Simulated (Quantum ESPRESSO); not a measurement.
# TaTe (R-3m) in Quantum ESPRESSO: reference runs

Reference runs on TaTe: the cell as given.

Everything below comes from runs of Quantum ESPRESSO 7.5. Logs are shortened: lines on timing, memory, paths and dates and some standing lists are left out, and cuts for length are marked.

**1. The crystal as given**

Symmetry: R-3m, No. 166, trigonal system. Conventional cell: a = 6.081 Å, b = 6.081 Å, c = 9.363 Å, α = 90.00°, β = 90.00°, γ = 120.00°. Ta (site symmetry 3m) is surrounded by 1 Ta at 1.71 Å and 1 Te at 1.86 Å. Te (site symmetry 3m) has 1 Ta at 1.86 Å as nearest neighbours.

The cell was built by a generator and needn't be a form met in nature.

**2. Single point, PBE**

pw.in reads:

```
&CONTROL
  calculation = 'scf'
  prefix = 'pwscf'
  outdir = './tmp'
  pseudo_dir = './pseudo'
  tprnfor = .true.
  tstress = .true.
  disk_io = 'nowf'
/
&SYSTEM
  ibrav = 0
  nat = 4
  ntyp = 2
  ecutwfc = 55
  ecutrho = 440
  nbnd = 27
  occupations = 'smearing'
  smearing = 'fd'
  degauss = 0.00367493
/
&ELECTRONS
  conv_thr = 8d-10
  electron_maxstep = 120
  mixing_beta = 0.5
/
ATOMIC_SPECIES
Ta   180.9479 Ta_pbe_v1.uspp.F.UPF
Te   127.6000 Te_pbe_v1.uspp.F.UPF
CELL_PARAMETERS angstrom
   3.0405338800    1.7554530600    3.1209618300
  -3.0405338800    1.7554530600    3.1209618300
   0.0000000000   -3.5109061100    3.1209618300
ATOMIC_POSITIONS crystal
Ta     0.0914778500    0.0914778500    0.0914778500
Ta     0.9085221500    0.9085221500    0.9085221500
Te     0.7094996800    0.7094996800    0.7094996800
Te     0.2905003200    0.2905003200    0.2905003200
K_POINTS automatic
6 6 6 0 0 0
```

Potentials or basis: SSSP 1.3 efficiency PBE.

Launch:

```bash
> OMP_NUM_THREADS=1 pw.x -in pw.in > pw.out
```

pw.out:

```text
This program is part of the open-source Quantum ESPRESSO suite
     for quantum simulation of materials; please cite
         "P. Giannozzi et al., J. Phys.:Condens. Matter 21 395502 (2009);
         "P. Giannozzi et al., J. Phys.:Condens. Matter 29 465901 (2017);
         "P. Giannozzi et al., J. Chem. Phys. 152 154105 (2020);
     in publications or presentations arising from this work. More details at

     Message from routine setup:
     using ibrav=0 with symmetry is DISCOURAGED, use correct ibrav instead

     G-vector sticks info
     --------------------
     sticks:   dense  smooth     PW     G-vecs:    dense   smooth      PW
     Sum        2731    1349    399               105303    37047    5871

     Using Slab Decomposition

     bravais-lattice index     =            0
     lattice parameter (alat)  =       8.8771  a.u.
     unit-cell volume          =     674.4898 (a.u.)^3
     number of atoms/cell      =            4
     number of atomic types    =            2
     number of electrons       =        38.00
     number of Kohn-Sham states=           27
     kinetic-energy cutoff     =      55.0000  Ry
     charge density cutoff     =     440.0000  Ry
     scf convergence threshold =      8.0E-10
     mixing beta               =       0.5000
     number of iterations used =            8  plain     mixing
     Exchange-correlation= SLA  PW   PBE  PBE
                           (   1   4   3   4   0   0   0)

     celldm(1)=   8.877061  celldm(2)=   0.000000  celldm(3)=   0.000000
     celldm(4)=   0.000000  celldm(5)=   0.000000  celldm(6)=   0.000000

     crystal axes: (cart. coord. in units of alat)
               a(1) = (   0.647261   0.373696   0.664382 )
               a(2) = (  -0.647261   0.373696   0.664382 )
               a(3) = (   0.000000  -0.747393   0.664382 )

     reciprocal axes: (cart. coord. in units 2 pi/alat)
               b(1) = (  0.772486  0.445995  0.501719 )
               b(2) = ( -0.772486  0.445995  0.501719 )
               b(3) = ( -0.000000 -0.891990  0.501719 )

     PseudoPot. # 1 for Ta read from file:
     Ta_pbe_v1.uspp.F.UPF
     Pseudo is Ultrasoft + core correction, Zval = 13.0
     Generated by new atomic code, or converted to UPF format
     Using radial grid of  921 points,  7 beta functions with:
                l(1) =   0
                l(2) =   0
                l(3) =   1
                l(4) =   1
                l(5) =   2
                l(6) =   2
                l(7) =   3
     Q(r) pseudized with  6 coefficients,  rinner =    1.300   1.300   1.300
                                                       1.300   1.300   1.300
                                                       1.300

     PseudoPot. # 2 for Te read from file:
     Te_pbe_v1.uspp.F.UPF
     Pseudo is Ultrasoft + core correction, Zval =  6.0
     Generated by new atomic code, or converted to UPF format
     Using radial grid of  891 points,  5 beta functions with:
                l(1) =   0
[... 55 lines left out ...]

     Dense  grid:   105303 G-vectors     FFT dimensions: (  60,  60,  60)

     Smooth grid:    37047 G-vectors     FFT dimensions: (  45,  45,  45)

     Initial potential from superposition of free atoms

     starting charge      37.9973, renormalised to      38.0000

     negative rho (up, down):  1.803E-01 0.000E+00
     Starting wfcs are   34 randomized atomic wfcs

     Self-consistent Calculation

     iteration #  1     ecut=    55.00 Ry     beta= 0.50
     Davidson diagonalization with overlap
     ethr =  1.00E-02,  avg # of iterations =  3.4

     negative rho (up, down):  1.827E-01 0.000E+00
[... 85 lines left out ...]
     iteration # 11     ecut=    55.00 Ry     beta= 0.50
     Davidson diagonalization with overlap
     ethr =  6.62E-12,  avg # of iterations =  2.3

     negative rho (up, down):  1.856E-01 0.000E+00

     End of self-consistent calculation

          k = 0.0000 0.0000 0.0000 (  4603 PWs)   bands (ev):

   -59.0609 -55.6091 -30.7798 -24.5657 -24.5657 -22.1629 -22.1629 -20.3095
    -1.9961   1.0922   5.3300   5.3300   5.7088   6.1875   6.1875   9.1470
    10.7406  10.7406  11.5743  11.5924  11.5924  13.1541  13.1541  15.1757
    15.1757  16.2113  16.6148
[... 87 lines left out ...]
   -59.0606 -55.6096 -30.7787 -24.5724 -24.5724 -22.1548 -22.1548 -20.3134
    -1.3766   0.0572   4.8659   4.8659   7.0029   7.0346   7.0346   8.9591
    10.1201  10.1201  10.3826  11.6418  11.6418  12.4880  12.4880  14.9844
    15.6519  15.6520  16.9547

          k = 0.0000-0.1487 0.3345 (  4679 PWs)   bands (ev):

   -59.0604 -55.6099 -30.7780 -24.5821 -24.5715 -22.1558 -22.1431 -20.3150
    -0.9213  -0.4175   4.7517   4.8411   6.6250   7.5300   7.7168   8.7085
     9.3200   9.6247  10.5957  11.5843  11.6412  13.0913  13.1984  13.9413
    15.6734  15.6738  16.6510
[... 31 lines left out ...]
   -59.0601 -55.6104 -30.7772 -24.5903 -24.5763 -22.1501 -22.1332 -20.3161
    -1.1272   0.0339   4.6876   5.0685   6.2560   6.8598   7.8655   8.3969
     8.9205  10.0150  10.7725  11.2051  12.2663  12.7357  13.9461  13.9911
    15.3712  16.0590  16.6738

          k =-0.1287 0.5203 0.0836 (  4643 PWs)   bands (ev):

   -59.0602 -55.6102 -30.7775 -24.5864 -24.5758 -22.1508 -22.1380 -20.3147
    -1.3152   0.2574   4.5929   5.3378   6.1208   6.5215   7.8137   8.4839
     9.3649   9.9389  10.3873  11.1410  12.6070  13.4106  13.9602  14.1055
    15.2219  16.2502  16.9568

          k =-0.1287 0.3717 0.1672 (  4649 PWs)   bands (ev):

   -59.0604 -55.6099 -30.7782 -24.5821 -24.5715 -22.1560 -22.1433 -20.3135
    -1.3627   0.1925   4.6181   5.3661   5.9845   6.6645   8.2420   8.4182
     9.5936   9.7616  10.3067  11.6167  12.2726  13.2230  13.7483  14.1628
    15.6898  16.0661  16.5652
[... 10 lines left out ...]
   -59.0601 -55.6104 -30.7772 -24.5903 -24.5763 -22.1502 -22.1332 -20.3153
    -1.2216   0.1481   4.6898   5.2092   6.2097   6.7753   7.5608   8.9014
     9.1669   9.5056  10.6019  11.0867  12.1410  13.0611  13.4191  14.2263
    15.5216  16.6341  17.0644

          k = 0.5150-0.0000-0.2509 (  4626 PWs)   bands (ev):

   -59.0603 -55.6100 -30.7778 -24.5869 -24.5710 -22.1565 -22.1375 -20.3143
    -1.1673  -0.0338   4.5193   5.3570   5.8530   7.2517   7.9757   8.9361
     9.1925  10.0895  10.5240  10.8533  11.4773  13.1087  13.7028  14.2149
    15.6359  16.5083  17.1424
[... 45 lines left out ...]
   -59.0596 -55.6110 -30.7761 -24.5919 -24.5919 -22.1312 -22.1312 -20.3167
    -1.4929   0.7370   5.4402   5.4402   6.1042   6.1042   7.4313   7.7131
     9.3313   9.3313   9.5528  11.3405  11.3405  13.8441  13.8441  14.2858
    16.8945  16.8945  18.2290

     the Fermi energy is    10.9269 ev

!    total energy              =    -333.97312191 Ry
     estimated scf accuracy    <          1.5E-10 Ry
     smearing contrib. (-TS)   =      -0.00134531 Ry
     internal energy E=F+TS    =    -333.97177660 Ry

     The total energy is F=E-TS. E is the sum of the following terms:
     one-electron contribution =    -144.76304764 Ry
     hartree contribution      =      85.58331842 Ry
     xc contribution           =    -115.39948261 Ry
     ewald contribution        =    -159.39256477 Ry

     convergence has been achieved in  11 iterations

     negative rho (up, down):  1.856E-01 0.000E+00

     Forces acting on atoms (cartesian axes, Ry/au):

     atom    1 type  1   force =     0.00000000   -0.00000000    0.11764765
     atom    2 type  1   force =    -0.00000000   -0.00000000   -0.11764765
     atom    3 type  2   force =     0.00000000   -0.00000000   -1.88495150
     atom    4 type  2   force =     0.00000000    0.00000000    1.88495150

     Total force =     2.670911     Total SCF correction =     0.000046

     Computing stress (Cartesian axis) and pressure

     negative rho (up, down):  1.856E-01 0.000E+00
          total   stress  (Ry/bohr**3)                   (kbar)     P=     1423.02
  -0.00016155   0.00000000   0.00000000          -23.76        0.00        0.00
  -0.00000000  -0.00016155   0.00000000           -0.00      -23.76        0.00
  -0.00000000   0.00000000   0.02934366           -0.00        0.00     4316.60

=------------------------------------------------------------------------------=
   JOB DONE.
=------------------------------------------------------------------------------=
```

It took 48 s on 1 thread of AMD EPYC 9R45 (Zen 5), shared host; peak memory 0.73 GiB.

Results:

* Free energy: -4543.9358 eV
* Pressure: 142.3 GPa
* Largest force: 48.464 eV/Å
* Band gap on the k mesh: none (metal or under the smearing width)

Forces on the atoms (eV/Å):
```
Ta    0.000   0.000   3.025
Ta    0.000   0.000  -3.025
Te    0.000   0.000 -48.464
Te    0.000   0.000  48.464
```

Caveat: the pressure on the cell as given is tens of GPa; forces of over 1 eV/Å show positions far from the minimum, so gaps and moduli don't describe the material at rest.
